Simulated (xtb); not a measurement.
# CH9FGeSi2 (SMILES F[SiH2][CH]([SiH3])[GeH3]): GFN1-xTB

Aim: the vertical ionisation energy of CH9FGeSi2 at GFN1-xTB, from 2 runs. 

The calculation is run with xtb 6.7.1.

18 further runs of the same task are left out: 18 set aside as unsound or not needed.

## Step 1: Starting point

CH9FGeSi2: 14 atoms, total charge 0, spin state singlet. As SMILES, `F[SiH2][CH]([SiH3])[GeH3]`. The shape comes from GFN2-xTB, which is rough for such elements, and wasn't checked as a minimum. This is one conformer, not always the lowest.

Bond lengths: F1–Si2 1.615 Å, Si2–C3 1.889 Å, C3–Si4 1.905 Å, C3–Ge5 1.969 Å, Si2–H6 1.459 Å, Si2–H7 1.456 Å, C3–H8 1.093 Å, Si4–H9 1.463 Å, Si4–H10 1.466 Å, Si4–H11 1.468 Å, Ge5–H12 1.503 Å, Ge5–H13 1.496 Å, Ge5–H14 1.500 Å. Some angles: F1–Si2–C3 107.1°, Si2–C3–Si4 113.9°, Si2–C3–Ge5 109.6°, Si4–C3–Ge5 110.8°, F1–Si2–H6 104.2°, F1–Si2–H7 104.8°, C3–Si2–H6 113.1°, C3–Si2–H7 113.1°, Si2–C3–H8 107.8°, Si4–C3–H8 107.5°.

## Step 2: Energy and forces at GFN1-xTB

.CHRG

```
0
```

.UHF

```
0
```

input.xyz

```xyz
14
CH9FGeSi2
F     -2.00391000     1.95471000     0.73944000
Si    -0.79742000     1.02234000     1.27167000
C     -0.43199000    -0.23998000    -0.08576000
Si     0.03570000     0.54077000    -1.75965000
Ge     0.97046000    -1.47960000     0.52432000
H     -1.32254000     0.41746000     2.49053000
H      0.30694000     1.94156000     1.50805000
H     -1.33570000    -0.83416000    -0.24207000
H     -1.05851000     1.39128000    -2.22689000
H      1.26247000     1.32658000    -1.59667000
H      0.27223000    -0.53393000    -2.73097000
H      0.58627000    -2.17123000     1.80222000
H      2.26665000    -0.78056000     0.78966000
H      1.24935000    -2.55524000    -0.48387000
```

Launch:

```sh
$ xtb input.xyz --grad --json --gfn 1 | tee input.out
```

Output:

```text
* xtb version 6.7.1
[...]
          :  # basis functions                  56          :
[...]
          :  # electrons                        32          :
[...]
          :  Hamiltonian                  GFN1-xTB          :
[...]
          :  net charge                          0          :
          :  unpaired electrons                  0          :
[...]
   *** convergence criteria satisfied after 13 iterations ***
[...]
         ::                     SUMMARY                     ::
         :::::::::::::::::::::::::::::::::::::::::::::::::::::
         :: total energy             -17.565176714855 Eh    ::
         :: gradient norm              0.026344912482 Eh/a0 ::
         :: HOMO-LUMO gap              5.215461462450 eV    ::
         ::.................................................::
         :: SCC energy               -17.683451842376 Eh    ::
         :: -> electrostatic           0.033927448233 Eh    ::
         :: repulsion energy           0.124206780349 Eh    ::
         :: dispersion energy         -0.005931652828 Eh    ::
         :: halogen bond corr.         0.000000000000 Eh    ::
         :: add. restraining           0.000000000000 Eh    ::
         :: total charge              -0.000000000000 e     ::
         :::::::::::::::::::::::::::::::::::::::::::::::::::::
[...]
        16        2.0000           -0.4364546             -11.8765 (HOMO)
        17                         -0.2447899              -6.6611 (LUMO)
[...]
     #   Z sym  total        # sym  WBO       # sym  WBO       # sym  WBO
 ---------------------------------------------------------------------------
     1   9      1.322 --     2      1.273
     2  14      4.397 --     1      1.273     3      1.003     7      0.903
                             6      0.900     4      0.124     5      0.118
     3   6      3.956 --     4      1.033     2      1.003     5      0.869
                             8      0.854
     4  14      4.105 --     3      1.033     9      0.924    10      0.904
                            11      0.900     5      0.136     2      0.124
     5  32      4.034 --    13      0.914    12      0.908    14      0.907
                             3      0.869     4      0.136     2      0.118
     6   1      0.994 --     2      0.900
     7   1      0.993 --     2      0.903
     8   1      0.989 --     3      0.854
     9   1      0.990 --     4      0.924
[...]
          | TOTAL ENERGY              -17.565176714855 Eh   |
          | GRADIENT NORM               0.026344912482 Eh/α |
          | HOMO-LUMO GAP               5.215461462450 eV   |
           -------------------------------------------------
[...]
```

Standard error:

```text
normal termination of xtb
```

Run time: 0.056 s. Hardware: 1 thread of Arm Neoverse N1, shared host.

## Step 3: The doublet cation at the same level

mol.coord

```
$coord
     -3.786841078399      3.693866553067      1.397339085593  f
     -1.506905406299      1.931942606250      2.403108020903  si
     -0.816342788577     -0.453496475388     -0.162062912448  c
      0.067463222649      1.021907196414     -3.325256575198  si
      1.833903614904     -2.796038773996      0.990821201664  ge
     -2.499238388863      0.788885067986      4.706419605164  h
      0.580032536693      3.669016654528      2.849801482242  h
     -2.524107184663     -1.576333944118     -0.457446002988  h
     -2.000294000178      2.629138162669     -4.208212209668  h
      2.385722540556      2.506872882406     -3.017269011406  h
      0.514440142907     -1.008981469721     -5.160785354569  h
      1.107889735084     -4.103030053571      3.405702216323  h
      4.283347720383     -1.475044623838      1.492241131572  h
      2.360929333801     -4.828703782689     -0.914381779923  h
$end
```

Launch:

```sh
$ xtb mol.coord --gfn 1 --grad --chrg 1 -u 1 | tee mol.out
```

Output:

```text
* xtb version 6.7.1
[...]
          :  # basis functions                  56          :
[...]
          :  # electrons                        31          :
[...]
          :  Hamiltonian                  GFN1-xTB          :
[...]
          :  net charge                          1          :
          :  unpaired electrons                  1          :
[...]
   *** convergence criteria satisfied after 13 iterations ***
[...]
         ::                     SUMMARY                     ::
         :::::::::::::::::::::::::::::::::::::::::::::::::::::
         :: total energy             -17.040549481375 Eh    ::
         :: gradient norm              0.046663604875 Eh/a0 ::
         :: HOMO-LUMO gap              5.267879874691 eV    ::
         ::.................................................::
         :: SCC energy               -17.158824608893 Eh    ::
         :: -> electrostatic           0.107394400077 Eh    ::
         :: repulsion energy           0.124206780345 Eh    ::
         :: dispersion energy         -0.005931652828 Eh    ::
         :: halogen bond corr.         0.000000000000 Eh    ::
         :: add. restraining           0.000000000000 Eh    ::
         :: total charge               1.000000000000 e     ::
         :::::::::::::::::::::::::::::::::::::::::::::::::::::
[...]
        16        1.1915           -0.6127196             -16.6729 (HOMO)
        17                         -0.4191286             -11.4051 (LUMO)
[...]
     #   Z sym  total        # sym  WBO       # sym  WBO       # sym  WBO
 ---------------------------------------------------------------------------
     1   9      1.382 --     2      1.328
     2  14      4.192 --     1      1.328     7      0.864     3      0.831
                             6      0.829     5      0.129     4      0.114
     3   6      3.582 --     8      0.864     4      0.856     2      0.831
                             5      0.785
     4  14      3.811 --     9      0.877    10      0.877     3      0.856
                            11      0.835     5      0.147     2      0.114
     5  32      3.826 --    13      0.895    12      0.825    14      0.819
                             3      0.785     4      0.147     2      0.129
     6   1      0.969 --     2      0.829
     7   1      0.979 --     2      0.864
     8   1      0.985 --     3      0.864
     9   1      0.953 --     4      0.877
[...]
          | TOTAL ENERGY              -17.040549481375 Eh   |
          | GRADIENT NORM               0.046663604875 Eh/α |
          | HOMO-LUMO GAP               5.267879874691 eV   |
           -------------------------------------------------
[...]
```

Standard error:

```text
normal termination of xtb
```

Run time: 0.053 s. Hardware: 1 thread of Arm Neoverse N1, shared host.

## Step 4: Summary of results

Level: GFN1-xTB.

| quantity | value |
| --- | --- |
| singlet CH9FGeSi2: total energy | -17.56518 Eh |
| singlet CH9FGeSi2: dipole moment | 0.69 D |
| singlet CH9FGeSi2: HOMO energy | -11.88 eV |
| singlet CH9FGeSi2: LUMO energy | -6.66 eV |
| singlet CH9FGeSi2: HOMO–LUMO gap | 5.22 eV |
| singlet CH9FGeSi2: dispersion energy | -15.57 kJ/mol |
| singlet CH9FGeSi2: largest force on an atom | 0.814 eV/Å |
| doublet cation: total energy | -17.04055 Eh |
| doublet cation: HOMO energy (partly filled) | -16.67 eV |
| doublet cation: LUMO energy | -11.41 eV |
| doublet cation: dispersion energy | -15.57 kJ/mol |
| doublet cation: largest force on an atom | 1.769 eV/Å |
| vertical ionisation energy (to the doublet cation) | 14.276 eV |

In words: Removing an electron at fixed nuclei costs 14.28 eV (329 kcal/mol). The largest force (singlet CH9FGeSi2) is 0.81 eV/Å: the shape isn't a stationary point for this species at this level. No empirical shift is applied, and without it xTB methods put this difference several eV too high. Mulliken charges (singlet CH9FGeSi2) run from -0.24 on C3 to +0.41 on Si2.
